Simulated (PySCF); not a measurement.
# Solver options tried on Pb2 (triplet)

The same problem is solved with other solver options, one edit a run.

Method: each script names its method and basis; program: PySCF 2.14.0.

8 further runs of the same task are left out: 2 for a known fault of the program, 6 that didn't finish.

## Step 1: The system as given

Pb2 (triplet): 2 atoms, charge 0, spin multiplicity 3.

Bond lengths: Pb1–Pb2 2.511 Å.

## Step 2: Base script

input.py

```python
from pyscf import gto, scf, mp

mol = gto.M(
    atom='Pb 0 0 0; Pb 0 0 2.511',
    basis='def2-svpd',
    ecp={'Pb': 'def2-svpd'},
    charge=0,
    spin=2,
    verbose=4,
)
mf = scf.UHF(mol)
mf.kernel()
mp.MP2(mf).kernel()
mf.dip_moment()
print('orbital energies (hartree):', [e[max(0, n-3):n+3].round(4) for e, n in zip(mf.mo_energy, mol.nelec)])
```

The run is started by

```bash
$ OMP_NUM_THREADS=1 python input.py
```

The log of this run is left out.

In short: E(SCF) = -383.657295 Eh, 9 cycles, E(MP2) − E(SCF) = -0.18517 Eh, ⟨S²⟩ = 2.010, μ = 0.00 D (of the SCF density).

The bond length is a typed value, not an optimised one. The triplet is typed in the script; nothing here shows that it is the ground state.

## Step 3: Initial guess 1e

Run 1 changes initial guess: minao → 1e.

Changes to input.py since step 2:

```diff
@@ -11,2 +11,3 @@
 mf = scf.UHF(mol)
+mf.init_guess = '1e'
 mf.kernel()
```

The run is started by

```bash
$ OMP_NUM_THREADS=1 python input.py
```

Output:

```text
PySCF version 2.14.0

[INPUT] verbose = 4
[INPUT] num. atoms = 2
[INPUT] num. electrons = 44
[INPUT] charge = 0
[INPUT] spin (= nelec alpha-beta = 2S) = 2
[INPUT] symmetry False subgroup None
[INPUT] Mole.unit = angstrom
[INPUT] Symbol           X                Y                Z      unit          X                Y                Z       unit  Magmom
[INPUT]  1 Pb     0.000000000000   0.000000000000   0.000000000000 AA    0.000000000000   0.000000000000   0.000000000000 Bohr   0.0
[INPUT]  2 Pb     0.000000000000   0.000000000000   2.511000000000 AA    0.000000000000   0.000000000000   4.745102298783 Bohr   0.0

nuclear repulsion = 101.999908436989
number of shells = 24
number of NR pGTOs = 134
number of NR cGTOs = 64
basis = def2-svpd
ecp = {'Pb': 'def2-svpd'}

******** <class 'pyscf.scf.uhf.UHF'> ********
method = UHF
initial guess = 1e
damping factor = 0
level_shift factor = 0
DIIS = <class 'pyscf.scf.diis.CDIIS'>
diis_start_cycle = 1
diis_space = 8
diis_damp = 0
SCF conv_tol = 1e-09
SCF conv_tol_grad = None
SCF max_cycles = 50
direct_scf = True
direct_scf_tol = 1e-13
number electrons alpha = 23  beta = 21
Set gradient conv threshold to 3.16228e-05
Initial guess from hcore.
[... the frontier-level lines of each cycle are left out ...]

init E= -376.419012278982
cycle= 1 E= -381.632078996905  delta_E= -5.21  |g|= 1.74  |ddm|=   42
cycle= 2 E= -383.245501252679  delta_E= -1.61  |g|= 0.781  |ddm|= 40.3
cycle= 3 E= -383.645329064622  delta_E= -0.4  |g|= 0.0874  |ddm|= 2.27
cycle= 4 E= -383.6564165882  delta_E= -0.0111  |g|= 0.0269  |ddm|= 0.441
cycle= 5 E= -383.65722412187  delta_E= -0.000808  |g|= 0.00526  |ddm|= 0.11
cycle= 6 E= -383.65728988352  delta_E= -6.58e-05  |g|= 0.00122  |ddm|= 0.0347
cycle= 7 E= -383.657294572555  delta_E= -4.69e-06  |g|= 0.000289  |ddm|= 0.00936
cycle= 8 E= -383.657294826755  delta_E= -2.54e-07  |g|= 8.37e-05  |ddm|= 0.00185
cycle= 9 E= -383.657294854723  delta_E= -2.8e-08  |g|= 2.38e-05  |ddm|= 0.000566
cycle= 10 E= -383.657294857045  delta_E= -2.32e-09  |g|= 5.81e-06  |ddm|= 0.000173
cycle= 11 E= -383.657294857189  delta_E= -1.43e-10  |g|= 1.35e-06  |ddm|= 5.28e-05
Extra cycle  E= -383.657294857194  delta_E= -5.4e-12  |g|= 7.05e-07  |ddm|= 6.59e-06
converged SCF energy = -383.657294857194  <S^2> = 2.0103483  2S+1 = 3.006891

******** <class 'pyscf.mp.ump2.UMP2'> ********
nocc = (np.int64(23), np.int64(21)), nmo = (64, 64)
E(UMP2) = -383.842469780035  E_corr = -0.185174922840928
E(SCS-UMP2) = -383.825753246535  E_corr = -0.168458389341353
E_corr(same-spin) = -0.0620209823858774
E_corr(oppo-spin) = -0.123153940455051
Dipole moment(X, Y, Z, Debye): -0.00000, -0.00000, -0.00000
orbital energies (hartree): [array([-0.2771, -0.2771, -0.2526,  0.0146,  0.0146,  0.0562]), array([-0.6421, -0.4713, -0.2349, -0.01  , -0.01  ,  0.0686])]
```

Run time: 1.3 s. Hardware: 1 thread of Intel Xeon 6975P-C, shared host.

This run: E(SCF) = -383.657295 Eh (no change), 11 cycles, E(MP2) − E(SCF) = -0.18517 Eh, ⟨S²⟩ = 2.010, μ = 0.00 D (of the SCF density).

## Step 4: Damping 0.8

Run 2 changes damping: none → 0.8.

Changes to input.py since step 2:

```diff
@@ -11,2 +11,4 @@
 mf = scf.UHF(mol)
+mf.damp = 0.8
+mf.diis_start_cycle = 8
 mf.kernel()
```

The run is started by

```bash
$ OMP_NUM_THREADS=1 python input.py
```

Output:

```text
[... 22 set-up lines left out, the same as in an earlier log ...]
initial guess = minao
damping factor = 0.8
[... 2 set-up lines left out, the same as in an earlier log ...]
diis_start_cycle = 8
[... 9 set-up lines left out, the same as in an earlier log ...]
init E= -334.38002055496
[... the frontier-level lines of each cycle are left out ...]

cycle= 1 E= -382.890226907894  delta_E= -48.5  |g|=  1.2  |ddm|= 13.2
cycle= 2 E= -383.137212038268  delta_E= -0.247  |g|= 0.992  |ddm|= 1.31
cycle= 3 E= -383.318221229716  delta_E= -0.181  |g|= 0.806  |ddm|= 0.987
cycle= 4 E= -383.443605222517  delta_E= -0.125  |g|= 0.646  |ddm|= 0.724
cycle= 5 E= -383.526192141856  delta_E= -0.0826  |g|= 0.513  |ddm|= 0.526
cycle= 6 E= -383.578381359491  delta_E= -0.0522  |g|= 0.405  |ddm|= 0.381
cycle= 7 E= -383.610335649832  delta_E= -0.032  |g|= 0.318  |ddm|= 0.276
cycle= 8 E= -383.653115038722  delta_E= -0.0428  |g|= 0.108  |ddm|= 0.948
cycle= 9 E= -383.65683955714  delta_E= -0.00372  |g|= 0.0319  |ddm|= 0.341
cycle= 10 E= -383.657274020839  delta_E= -0.000434  |g|= 0.00299  |ddm|= 0.0763
cycle= 11 E= -383.657294249016  delta_E= -2.02e-05  |g|= 0.000506  |ddm|= 0.0202
cycle= 12 E= -383.65729480686  delta_E= -5.58e-07  |g|= 0.000115  |ddm|= 0.00316
cycle= 13 E= -383.657294854984  delta_E= -4.81e-08  |g|= 2.39e-05  |ddm|= 0.000855
cycle= 14 E= -383.657294857074  delta_E= -2.09e-09  |g|= 5.84e-06  |ddm|= 0.000158
cycle= 15 E= -383.657294857194  delta_E= -1.19e-10  |g|= 8.79e-07  |ddm|= 4.23e-05
Extra cycle  E= -383.657294857195  delta_E= -1.08e-12  |g|= 4.06e-07  |ddm|= 5.39e-06
converged SCF energy = -383.657294857195  <S^2> = 2.0103486  2S+1 = 3.0068911

******** <class 'pyscf.mp.ump2.UMP2'> ********
nocc = (np.int64(23), np.int64(21)), nmo = (64, 64)
E(UMP2) = -383.842469756302  E_corr = -0.18517489910758
E(SCS-UMP2) = -383.825753235096  E_corr = -0.168458377901785
E_corr(same-spin) = -0.0620209627238202
E_corr(oppo-spin) = -0.123153936383759
Dipole moment(X, Y, Z, Debye):  0.00000, -0.00000, -0.00000
orbital energies (hartree): [array([-0.2771, -0.2771, -0.2526,  0.0146,  0.0146,  0.0562]), array([-0.6421, -0.4713, -0.2349, -0.01  , -0.01  ,  0.0686])]
```

Wall time 1.3 s (1 thread of Intel Xeon 6975P-C, shared host).

This run: E(SCF) = -383.657295 Eh (no change), 15 cycles, E(MP2) − E(SCF) = -0.18517 Eh, ⟨S²⟩ = 2.010, μ = 0.00 D (of the SCF density).

The script also starts DIIS later, which adds to the count of cycles.

## Step 5: Cycle limit 200

Run 3 changes cycle limit: 50 → 200.

Changes to input.py since step 2:

```diff
@@ -11,2 +11,3 @@
 mf = scf.UHF(mol)
+mf.max_cycle = 200
 mf.kernel()
```

The run is started by

```bash
$ OMP_NUM_THREADS=1 python input.py
```

Output:

```text
[... 31 set-up lines left out, the same as in an earlier log ...]
SCF max_cycles = 200
[... 4 set-up lines left out, the same as in an earlier log ...]
init E= -334.38002055496
[... the frontier-level lines of each cycle are left out ...]

cycle= 1 E= -382.890226907894  delta_E= -48.5  |g|=  1.2  |ddm|= 13.2
cycle= 2 E= -383.575223964475  delta_E= -0.685  |g|= 0.471  |ddm|= 5.37
cycle= 3 E= -383.656007272423  delta_E= -0.0808  |g|= 0.029  |ddm|= 1.05
cycle= 4 E= -383.657160205082  delta_E= -0.00115  |g|= 0.00838  |ddm|= 0.134
cycle= 5 E= -383.657291307749  delta_E= -0.000131  |g|= 0.00133  |ddm|= 0.0481
cycle= 6 E= -383.657294610792  delta_E= -3.3e-06  |g|= 0.000311  |ddm|= 0.00644
cycle= 7 E= -383.65729484431  delta_E= -2.34e-07  |g|= 6.38e-05  |ddm|= 0.00173
cycle= 8 E= -383.657294856174  delta_E= -1.19e-08  |g|= 1.77e-05  |ddm|= 0.000416
cycle= 9 E= -383.657294857158  delta_E= -9.84e-10  |g|= 3.06e-06  |ddm|= 0.000156
Extra cycle  E= -383.657294857184  delta_E= -2.68e-11  |g|= 1.58e-06  |ddm|= 1.86e-05
converged SCF energy = -383.657294857184  <S^2> = 2.0103492  2S+1 = 3.0068915

******** <class 'pyscf.mp.ump2.UMP2'> ********
nocc = (np.int64(23), np.int64(21)), nmo = (64, 64)
E(UMP2) = -383.842469769439  E_corr = -0.185174912254615
E(SCS-UMP2) = -383.825753266397  E_corr = -0.168458409212184
E_corr(same-spin) = -0.0620209448000246
E_corr(oppo-spin) = -0.123153967454591
Dipole moment(X, Y, Z, Debye):  0.00000, -0.00000, -0.00000
orbital energies (hartree): [array([-0.2771, -0.2771, -0.2526,  0.0146,  0.0146,  0.0562]), array([-0.6421, -0.4713, -0.2349, -0.01  , -0.01  ,  0.0686])]
```

Run time: 1.2 s. Hardware: 1 thread of Intel Xeon 6975P-C, shared host.

This run: E(SCF) = -383.657295 Eh (no change), 9 cycles, E(MP2) − E(SCF) = -0.18517 Eh, ⟨S²⟩ = 2.010, μ = 0.00 D (of the SCF density).

## Step 6: Initial guess random

Run 4 changes initial guess: minao → random.

Changes to input.py since step 2:

```diff
@@ -11,2 +11,3 @@
 mf = scf.UHF(mol)
+mf.init_guess = 'random'
 mf.kernel()
```

The run is started by

```bash
$ OMP_NUM_THREADS=1 python input.py
```

Output:

```text
[... 22 set-up lines left out, the same as in an earlier log ...]
initial guess = random
[... 13 set-up lines left out, the same as in an earlier log ...]
init E= -334.38002055496
[... the frontier-level lines of each cycle are left out ...]

cycle= 1 E= -382.890226907894  delta_E= -48.5  |g|=  1.2  |ddm|= 13.2
cycle= 2 E= -383.575223964475  delta_E= -0.685  |g|= 0.471  |ddm|= 5.37
cycle= 3 E= -383.656007272423  delta_E= -0.0808  |g|= 0.029  |ddm|= 1.05
cycle= 4 E= -383.657160205082  delta_E= -0.00115  |g|= 0.00838  |ddm|= 0.134
cycle= 5 E= -383.657291307749  delta_E= -0.000131  |g|= 0.00133  |ddm|= 0.0481
cycle= 6 E= -383.657294610792  delta_E= -3.3e-06  |g|= 0.000311  |ddm|= 0.00644
cycle= 7 E= -383.65729484431  delta_E= -2.34e-07  |g|= 6.38e-05  |ddm|= 0.00173
cycle= 8 E= -383.657294856174  delta_E= -1.19e-08  |g|= 1.77e-05  |ddm|= 0.000416
cycle= 9 E= -383.657294857158  delta_E= -9.84e-10  |g|= 3.06e-06  |ddm|= 0.000156
Extra cycle  E= -383.657294857184  delta_E= -2.68e-11  |g|= 1.58e-06  |ddm|= 1.86e-05
converged SCF energy = -383.657294857184  <S^2> = 2.0103492  2S+1 = 3.0068915

******** <class 'pyscf.mp.ump2.UMP2'> ********
nocc = (np.int64(23), np.int64(21)), nmo = (64, 64)
E(UMP2) = -383.842469769439  E_corr = -0.185174912254615
E(SCS-UMP2) = -383.825753266397  E_corr = -0.168458409212184
E_corr(same-spin) = -0.0620209448000246
E_corr(oppo-spin) = -0.123153967454591
Dipole moment(X, Y, Z, Debye):  0.00000, -0.00000, -0.00000
orbital energies (hartree): [array([-0.2771, -0.2771, -0.2526,  0.0146,  0.0146,  0.0562]), array([-0.6421, -0.4713, -0.2349, -0.01  , -0.01  ,  0.0686])]
```

Run time: 1.2 s. Hardware: 1 thread of Intel Xeon 6975P-C, shared host.

Result: E(SCF) = -383.657295 Eh (no change), 9 cycles, E(MP2) − E(SCF) = -0.18517 Eh, ⟨S²⟩ = 2.010, μ = 0.00 D (of the SCF density).

## Step 7: Side by side

| run | E(SCF) (hartree) | from base (eV) | cycles | gap, α spin (eV) | after the SCF |
| --- | --- | --- | --- | --- | --- |
| base | -383.657295 | 0 | 9 | 7.27 | MP2 correlation -5.039 eV |
| initial guess 1e | -383.657295 | 0.0000 | 11 | 7.27 | MP2 correlation -5.039 eV |
| damping 0.8 | -383.657295 | 0.0000 | 15 | 7.27 | MP2 correlation -5.039 eV |
| cycle limit 200 | -383.657295 | 0.0000 | 9 | 7.27 | MP2 correlation -5.039 eV |
| initial guess random | -383.657295 | 0.0000 | 9 | 7.27 | MP2 correlation -5.039 eV |

Wall time on 1 thread of Intel Xeon 6975P-C, shared host, start-up included: base 1.3 s; initial guess 1e 1.3 s; damping 0.8 1.3 s; cycle limit 200 1.2 s; initial guess random 1.2 s.

Distance from each run's final energy (log10 hartree) by cycle:

| run | cycle 1 | cycle 2 | cycle 3 | cycle 5 | cycle 8 | cycle 12 |
| --- | --- | --- | --- | --- | --- | --- |
| base | -0.1 | -1.1 | -2.9 | -5.4 | -9.0 | done |
| initial guess 1e | 0.3 | -0.4 | -1.9 | -4.2 | -7.5 | done |
| damping 0.8 | -0.1 | -0.3 | -0.5 | -0.9 | -2.4 | -7.3 |
| cycle limit 200 | -0.1 | -1.1 | -2.9 | -5.4 | -9.0 | done |
| initial guess random | -0.1 | -1.1 | -2.9 | -5.4 | -9.0 | done |

What this shows: The SCF energy stays the same, to the digits that matter, with initial guess 1e or damping 0.8 or cycle limit 200 or initial guess random. PySCF falls back to minao for a guess that it doesn't know or can't read, so that run repeats the base. The base needs 9 cycles and the run with damping 0.8 needs 15.
